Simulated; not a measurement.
# AcS: finding the volume of zero pressure

The cell of AcS is brought to zero pressure in steps from a wide start, first on a coarse mesh.

Program: an electronic-structure code. Level of theory: DFT PBE, scalar-relativistic, plane waves, PAW. These are calculated values, not measurements.

2 further runs of the same task are left out: 2 that didn't finish.

## Step 1: The system as given

The structure is cubic, space group Fm-3m (No. 225). Conventional cell: a = 6.449 Å, b = 6.449 Å, c = 6.449 Å, α = 90.00°, β = 90.00°, γ = 90.00°. Around Ac (site symmetry m-3m) lie 6 S at 3.22 Å. Around S (site symmetry m-3m) lie 6 Ac at 3.22 Å.

Coordinates:

```cif
data_structure
_symmetry_space_group_name_H-M 'P 1'
_symmetry_Int_Tables_number 1
_cell_length_a 4.5605
_cell_length_b 4.5605
_cell_length_c 4.5605
_cell_angle_alpha 60.000
_cell_angle_beta 60.000
_cell_angle_gamma 60.000
_cell_volume 67.07
loop_
_atom_site_label
_atom_site_type_symbol
_atom_site_fract_x
_atom_site_fract_y
_atom_site_fract_z
_atom_site_occupancy
Ac1 Ac 0.50000 0.50000 0.50000 1
S1 S 0.00000 0.00000 0.00000 1
```

## Step 2: Coarse mesh, 33.53 Å³/atom

Input file input.yaml:

```yaml
crystal:
  lattice:
    - [0.0, 3.2247271848, 3.2247271848]
    - [3.2247271848, 0.0, 3.2247271848]
    - [3.2247271848, 3.2247271848, 0.0]
  atoms:
    - { symbol: Ac, position: [0.5, 0.5, 0.5] }
    - { symbol: S, position: [0.0, 0.0, 0.0] }
basis:
  ecutwfc: 600
  ecutrho_ratio: 5
kpoints:
  mp_grid: { grid: [6, 6, 6] }
hamiltonian:
  xc: pbe
scf:
  occupations: { method: gaussian, width: 0.1 }
output:
  forces: true
  stress: true
  eigenvalues: true
```

Started as:

```console
$ dft run input.yaml --threads 2 --pin off --max-ram 5632MiB --backend cpu --events-out ev --progress --plain --runs-dir out
```

The program printed, cut to the lines that bear on the results:

```text
Warning: RAYON_NUM_THREADS=2 ignored (pool sized by the plan → 2); use --threads N
[...]
Pseudopotentials: kind: paw
Pseudopotential: Ac, paw, valence charge 21, recommended cutoff 590 eV (normal), Ac.paw
Pseudopotential: S, paw, valence charge 6, recommended cutoff 420 eV (normal), S.paw
Functional definition: PBE
[...]
Crystal: 2 atoms, lattice volume = 67.067 Å³
Basis set: ecut = 600 eV, 2229 PW (Γ), exchange–correlation on 90×90×90 points (8 copies of the dense FFT grid, shifted against one another)
Bands: 18, of which v1, the nominal top of the filled ones, is band 14 counted from 1 (13 counted from 0)
Symmetry: 48 space group operations
Space group: Fm-3m (ITA 225), of the structure as read, at distance tolerance 4.1e-5 Å
k-points: 16 of 216
[...]
SCF iter   1: F=—  HF=-16940.568970 eV  |F-HF|=—  |Δ(HF+E_count)|=         —  Δρ=2.43e-2  dr2=6.13e-1  ethr=3.10e-3  ⟨swp⟩=10.1  Hψ=1959  notcnv=0
[...]
SCF iter   7: F=-16940.392900 eV  HF=-16940.392900 eV  |F-HF|=9.94e-8  |Δ(HF+E_count)|=   1.60e-6  Δρ=9.92e-6  dr2=4.94e-8  ethr=3.70e-10  ⟨swp⟩=10.7  Hψ=1811  notcnv=0
[...]
SCF converged after 7 iterations
Free energy (F): -16940.392900 eV
[...]
E sigma→0 (E₀):  -16940.390488 eV
Entropy (-TS):   -0.004824 eV (-2.412 meV/atom)
Fermi energy:    11.224670 eV
[...]
--- Forces (eV/Å), atoms counted from 1 ---
  atom   1  Ac     0.00000000    -0.00000000    -0.00000000
  atom   2  S     -0.00000000    -0.00000000    -0.00000000
[...]
--- Stress (GPa, compression-positive) ---
       -8.258611      -0.000000       0.000000
       -0.000000      -8.258611      -0.000000
        0.000000      -0.000000      -8.258611
  P = ⅓ Tr σ = -8.2586 GPa (-82.586 kbar)
--- Band table (eV; the first three rows and the last of 16) ---
  k-point 0: bands = ["-64.5884", "-64.5884", "-64.5827", "-64.5827", "-64.5827", "-25.2961", "-4.8210", "-4.8210", "-4.8210", "-2.5661", "7.6911", "7.6911", "7.6911", "10.3798", "11.4228", "11.4228", "11.4228", "12.3951"]
[...]
```

Run time: 2.8 s. Hardware: 2 threads of Arm Neoverse N1, shared host; peak memory 0.45 GiB.

## Step 3: Coarse mesh, 31.86 Å³/atom

Edit input.yaml of step 2 so:

```diff
@@ -2,5 +2,5 @@
   lattice:
-    - [0.0, 3.2247271848, 3.2247271848]
-    - [3.2247271848, 0.0, 3.2247271848]
-    - [3.2247271848, 3.2247271848, 0.0]
+    - [0.0, 3.170060231, 3.170060231]
+    - [3.170060231, 0.0, 3.170060231]
+    - [3.170060231, 3.170060231, 0.0]
   atoms:
```

Started as:

```console
$ dft run input.yaml --threads 2 --pin off --max-ram 5632MiB --backend cpu --events-out ev --progress --plain --runs-dir out
```

The program printed, cut to the lines that bear on the results:

```text
[...]
SCF converged after 7 iterations
Free energy (F): -16940.551433 eV
[...]
E sigma→0 (E₀):  -16940.548667 eV
Entropy (-TS):   -0.005533 eV (-2.766 meV/atom)
Fermi energy:    11.924835 eV
[...]
--- Forces (eV/Å), atoms counted from 1 ---
  atom   1  Ac     0.00000000    -0.00000000     0.00000000
  atom   2  S     -0.00000000     0.00000000     0.00000000
[...]
--- Stress (GPa, compression-positive) ---
       -6.755414      -0.000000       0.000000
       -0.000000      -6.755414      -0.000000
        0.000000       0.000000      -6.755414
  P = ⅓ Tr σ = -6.7554 GPa (-67.554 kbar)
--- Band table (eV; the first three rows and the last of 16) ---
  k-point 0: bands = ["-63.7114", "-63.7114", "-63.7050", "-63.7050", "-63.7050", "-24.4535", "-3.9900", "-3.9900", "-3.9900", "-2.0471", "8.2835", "8.2835", "8.2835", "11.2418", "12.0648", "12.0648", "12.0648", "13.0954"]
[...]
```

It took 2.8 s on 2 threads of Arm Neoverse N1, shared host; peak memory 0.45 GiB.

## Step 4: Coarse mesh, 30.26 Å³/atom

Edit input.yaml of step 3 so:

```diff
@@ -2,5 +2,5 @@
   lattice:
-    - [0.0, 3.170060231, 3.170060231]
-    - [3.170060231, 0.0, 3.170060231]
-    - [3.170060231, 3.170060231, 0.0]
+    - [0.0, 3.1163200147, 3.1163200147]
+    - [3.1163200147, 0.0, 3.1163200147]
+    - [3.1163200147, 3.1163200147, 0.0]
   atoms:
```

Started as:

```console
$ dft run input.yaml --threads 2 --pin off --max-ram 5632MiB --backend cpu --events-out ev --progress --plain --runs-dir out
```

The program printed, cut to the lines that bear on the results:

```text
[...]
SCF converged after 7 iterations
Free energy (F): -16940.663414 eV
[...]
E sigma→0 (E₀):  -16940.660680 eV
Entropy (-TS):   -0.005468 eV (-2.734 meV/atom)
Fermi energy:    12.593395 eV
[...]
--- Forces (eV/Å), atoms counted from 1 ---
  atom   1  Ac     0.00000000     0.00000000     0.00000000
  atom   2  S     -0.00000000     0.00000000    -0.00000000
[...]
--- Stress (GPa, compression-positive) ---
       -4.361193       0.000000       0.000000
        0.000000      -4.361193       0.000000
       -0.000000       0.000000      -4.361193
  P = ⅓ Tr σ = -4.3612 GPa (-43.612 kbar)
--- Band table (eV; the first three rows and the last of 16) ---
  k-point 0: bands = ["-62.8084", "-62.8084", "-62.8019", "-62.8019", "-62.8019", "-23.5909", "-3.1364", "-3.1364", "-3.1364", "-1.4927", "8.9143", "8.9143", "8.9143", "12.1521", "12.7274", "12.7274", "12.7274", "13.8190"]
[...]
```

Run time: 2.6 s. Hardware: 2 threads of Arm Neoverse N1, shared host; peak memory 0.42 GiB.

## Step 5: Coarse mesh, 28.75 Å³/atom

Edit input.yaml of step 4 so:

```diff
@@ -2,5 +2,5 @@
   lattice:
-    - [0.0, 3.1163200147, 3.1163200147]
-    - [3.1163200147, 0.0, 3.1163200147]
-    - [3.1163200147, 3.1163200147, 0.0]
+    - [0.0, 3.0634908256, 3.0634908256]
+    - [3.0634908256, 0.0, 3.0634908256]
+    - [3.0634908256, 3.0634908256, 0.0]
   atoms:
```

Started as:

```console
$ dft run input.yaml --threads 2 --pin off --max-ram 5632MiB --backend cpu --events-out ev --progress --plain --runs-dir out
```

The program printed, cut to the lines that bear on the results:

```text
[...]
SCF converged after 7 iterations
Free energy (F): -16940.717552 eV
[...]
E sigma→0 (E₀):  -16940.714858 eV
Entropy (-TS):   -0.005388 eV (-2.694 meV/atom)
Fermi energy:    13.278986 eV
[...]
--- Forces (eV/Å), atoms counted from 1 ---
  atom   1  Ac     0.00000000     0.00000000    -0.00000000
  atom   2  S     -0.00000000    -0.00000000    -0.00000000
[...]
--- Stress (GPa, compression-positive) ---
       -1.213744       0.000000       0.000000
        0.000000      -1.213744       0.000000
        0.000000       0.000000      -1.213744
  P = ⅓ Tr σ = -1.2137 GPa (-12.137 kbar)
--- Band table (eV; the first three rows and the last of 16) ---
  k-point 0: bands = ["-61.8708", "-61.8708", "-61.8640", "-61.8640", "-61.8640", "-22.7004", "-2.2532", "-2.2532", "-2.2532", "-0.9067", "9.5805", "9.5805", "9.5805", "13.1141", "13.4142", "13.4142", "13.4142", "14.5701"]
[...]
```

Run time: 2.6 s. Hardware: 2 threads of Arm Neoverse N1, shared host; peak memory 0.41 GiB.

## Step 6: Coarse mesh, 28.27 Å³/atom

Edit input.yaml of step 5 so:

```diff
@@ -2,5 +2,5 @@
   lattice:
-    - [0.0, 3.0634908256, 3.0634908256]
-    - [3.0634908256, 0.0, 3.0634908256]
-    - [3.0634908256, 3.0634908256, 0.0]
+    - [0.0, 3.0461837986, 3.0461837986]
+    - [3.0461837986, 0.0, 3.0461837986]
+    - [3.0461837986, 3.0461837986, 0.0]
   atoms:
```

Started as:

```console
$ dft run input.yaml --threads 2 --pin off --max-ram 5632MiB --backend cpu --events-out ev --progress --plain --runs-dir out
```

The program printed, cut to the lines that bear on the results:

```text
[...]
SCF converged after 7 iterations
Free energy (F): -16940.721296 eV
[...]
E sigma→0 (E₀):  -16940.718530 eV
Entropy (-TS):   -0.005533 eV (-2.767 meV/atom)
Fermi energy:    13.512535 eV
[...]
--- Forces (eV/Å), atoms counted from 1 ---
  atom   1  Ac     0.00000000    -0.00000000    -0.00000000
  atom   2  S     -0.00000000     0.00000000    -0.00000000
[...]
--- Stress (GPa, compression-positive) ---
       -0.013393       0.000000       0.000000
        0.000000      -0.013393      -0.000000
        0.000000       0.000000      -0.013393
  P = ⅓ Tr σ = -0.0134 GPa (-0.134 kbar)
--- Band table (eV; the first three rows and the last of 16) ---
  k-point 0: bands = ["-61.5516", "-61.5516", "-61.5447", "-61.5447", "-61.5447", "-22.3986", "-1.9534", "-1.9534", "-1.9534", "-0.7054", "9.8091", "9.8091", "9.8091", "13.4448", "13.6475", "13.6475", "13.6475", "14.8257"]
[...]
```

It took 2.6 s on 2 threads of Arm Neoverse N1, shared host; peak memory 0.41 GiB.

## Step 7: Fine mesh, 28.27 Å³/atom

Edit input.yaml of step 6 so:

```diff
@@ -12,3 +12,3 @@
 kpoints:
-  mp_grid: { grid: [6, 6, 6] }
+  mp_grid: { grid: [12, 12, 12] }
 hamiltonian:
@@ -21 +21,11 @@
   eigenvalues: true
+  write_density: true
+  write_potential: true
+  elf: true
+  volumetric_format: npy
+checkpoint:
+  read: start.run
+  write: ck
+  compress: false
+  write_wavefunctions: false
+  write_every: 100000
```

Started as:

```console
$ dft run input.yaml --threads 2 --pin off --max-ram 5632MiB --backend cpu --events-out ev --progress --plain --runs-dir out
```

The program printed, cut to the lines that bear on the results:

```text
[...]
SCF converged after 4 iterations
Free energy (F): -16940.694694 eV
[...]
E sigma→0 (E₀):  -16940.692550 eV
Entropy (-TS):   -0.004288 eV (-2.144 meV/atom)
Fermi energy:    13.374712 eV
[...]
--- Forces (eV/Å), atoms counted from 1 ---
  atom   1  Ac     0.00000000    -0.00000000    -0.00000000
  atom   2  S     -0.00000000     0.00000000    -0.00000000
[...]
--- Stress (GPa, compression-positive) ---
       -0.060361       0.000000      -0.000000
        0.000000      -0.060361      -0.000000
       -0.000000      -0.000000      -0.060361
  P = ⅓ Tr σ = -0.0604 GPa (-0.604 kbar)
--- Band table (eV; the first three rows and the last of 72) ---
  k-point 0: bands = ["-61.5449", "-61.5449", "-61.5381", "-61.5381", "-61.5381", "-22.3929", "-1.9489", "-1.9489", "-1.9489", "-0.7091", "9.8063", "9.8063", "9.8063", "13.4451", "13.6487", "13.6487", "13.6487", "14.8270"]
[...]
```

Wall time 9.4 s (2 threads of Arm Neoverse N1, shared host); peak memory 0.49 GiB.

start.run is the saved state of the run that this one goes on from.

## Step 8: Fine mesh, 28.15 Å³/atom

Input file input.yaml:

```yaml
crystal:
  lattice:
    - [0.0, 3.0421167927, 3.0421167927]
    - [3.0421167927, 0.0, 3.0421167927]
    - [3.0421167927, 3.0421167927, 0.0]
  atoms:
    - { symbol: Ac, position: [0.5, 0.5, 0.5] }
    - { symbol: S, position: [0.0, 0.0, 0.0] }
basis:
  ecutwfc: 600
  ecutrho_ratio: 5
kpoints:
  mp_grid: { grid: [12, 12, 12] }
hamiltonian:
  xc: pbe
scf:
  occupations: { method: gaussian, width: 0.1 }
output:
  forces: true
  stress: true
  eigenvalues: true
```

Started as:

```console
$ dft run input.yaml --threads 2 --pin off --max-ram 5632MiB --backend cpu --events-out ev --progress --plain --runs-dir out
```

The program printed, cut to the lines that bear on the results:

```text
[...]
SCF converged after 7 iterations
Free energy (F): -16940.694568 eV
[...]
E sigma→0 (E₀):  -16940.692439 eV
Entropy (-TS):   -0.004257 eV (-2.128 meV/atom)
Fermi energy:    13.429271 eV
[...]
--- Forces (eV/Å), atoms counted from 1 ---
  atom   1  Ac     0.00000000    -0.00000000    -0.00000000
  atom   2  S     -0.00000000     0.00000000     0.00000000
[...]
--- Stress (GPa, compression-positive) ---
        0.240388      -0.000000       0.000000
       -0.000000       0.240388      -0.000000
        0.000000      -0.000000       0.240388
  P = ⅓ Tr σ = 0.2404 GPa (2.404 kbar)
--- Band table (eV; the first three rows and the last of 72) ---
  k-point 0: bands = ["-61.4692", "-61.4692", "-61.4624", "-61.4624", "-61.4624", "-22.3214", "-1.8778", "-1.8778", "-1.8778", "-0.6610", "9.8609", "9.8609", "9.8609", "13.5240", "13.7041", "13.7041", "13.7041", "14.8877"]
[...]
```

Run time: 7.8 s. Hardware: 2 threads of Arm Neoverse N1, shared host; peak memory 0.49 GiB.

## Step 9: Fine mesh, 28.24 Å³/atom

Edit input.yaml of step 8 so:

```diff
@@ -2,5 +2,5 @@
   lattice:
-    - [0.0, 3.0421167927, 3.0421167927]
-    - [3.0421167927, 0.0, 3.0421167927]
-    - [3.0421167927, 3.0421167927, 0.0]
+    - [0.0, 3.0453611945, 3.0453611945]
+    - [3.0453611945, 0.0, 3.0453611945]
+    - [3.0453611945, 3.0453611945, 0.0]
   atoms:
@@ -21 +21,5 @@
   eigenvalues: true
+  write_density: true
+  write_potential: true
+  elf: true
+  volumetric_format: npy
```

Started as:

```console
$ dft run input.yaml --threads 2 --pin off --max-ram 5632MiB --backend cpu --events-out ev --progress --plain --runs-dir out
```

The program printed, cut to the lines that bear on the results:

```text
Warning: RAYON_NUM_THREADS=2 ignored (pool sized by the plan → 2); use --threads N
[...]
Pseudopotentials: kind: paw
Pseudopotential: Ac, paw, valence charge 21, recommended cutoff 590 eV (normal), Ac.paw
Pseudopotential: S, paw, valence charge 6, recommended cutoff 420 eV (normal), S.paw
Functional definition: PBE
[...]
Crystal: 2 atoms, lattice volume = 56.487 Å³
Basis set: ecut = 600 eV, 1893 PW (Γ), exchange–correlation on 80×80×80 points (8 copies of the dense FFT grid, shifted against one another)
Bands: 18, of which v1, the nominal top of the filled ones, is band 14 counted from 1 (13 counted from 0)
Symmetry: 48 space group operations
Space group: Fm-3m (ITA 225), of the structure as read, at distance tolerance 3.8e-5 Å
k-points: 72 of 1728
[...]
SCF iter   1: F=—  HF=-16940.887415 eV  |F-HF|=—  |Δ(HF+E_count)|=         —  Δρ=2.58e-2  dr2=5.89e-1  ethr=3.10e-3  ⟨swp⟩=9.4  Hψ=8883  notcnv=0
[...]
SCF iter   7: F=-16940.694702 eV  HF=-16940.694702 eV  |F-HF|=4.29e-8  |Δ(HF+E_count)|=   9.64e-7  Δρ=7.96e-6  dr2=2.30e-8  ethr=3.70e-10  ⟨swp⟩=14.3  Hψ=11597  notcnv=0
[...]
SCF converged after 7 iterations
Free energy (F): -16940.694702 eV
[...]
E sigma→0 (E₀):  -16940.692562 eV
Entropy (-TS):   -0.004281 eV (-2.141 meV/atom)
Fermi energy:    13.385754 eV
[...]
--- Forces (eV/Å), atoms counted from 1 ---
  atom   1  Ac     0.00000000    -0.00000000    -0.00000000
  atom   2  S     -0.00000000     0.00000000     0.00000000
[...]
--- Stress (GPa, compression-positive) ---
       -0.000124      -0.000000      -0.000000
        0.000000      -0.000124      -0.000000
        0.000000       0.000000      -0.000124
  P = ⅓ Tr σ = -0.0001 GPa (-0.001 kbar)
--- Band table (eV; the first three rows and the last of 72) ---
  k-point 0: bands = ["-61.5297", "-61.5297", "-61.5229", "-61.5229", "-61.5229", "-22.3785", "-1.9346", "-1.9346", "-1.9346", "-0.6993", "9.8174", "9.8174", "9.8174", "13.4611", "13.6599", "13.6599", "13.6599", "14.8393"]
[...]
```

Run time: 10 s. Hardware: 2 threads of Arm Neoverse N1, shared host; peak memory 0.49 GiB.

## Step 10: Pressure against volume

```
    mesh  volume (Å³/atom)  pressure (GPa)  gap on the mesh
   6×6×6            33.534           -8.26     none (metal)
   6×6×6            31.857           -6.76     none (metal)
   6×6×6            30.264           -4.36     none (metal)
   6×6×6            28.751           -1.21     none (metal)
   6×6×6            28.266           -0.01     none (metal)
12×12×12            28.266           -0.06     none (metal)
12×12×12            28.153            0.24     none (metal)
12×12×12            28.243            0.00     none (metal)
```

## Step 11: Results

| quantity | value |
| --- | --- |
| relaxed cell (conventional) | a = 6.091 Å, b = 6.091 Å, c = 6.091 Å, α = 90.00°, β = 90.00°, γ = 90.00° |
| volume | 28.24 Å³/atom |
| pressure left | 0.00 GPa |
| gap on the mesh | none (metal) |

**Reading.** 8 runs bring the pressure to 0.00 GPa, at 84 % of the first volume. Spin-orbit coupling is left out for Ac. The final runs have no spin polarisation, so no magnetic state was tried and one may lie lower.
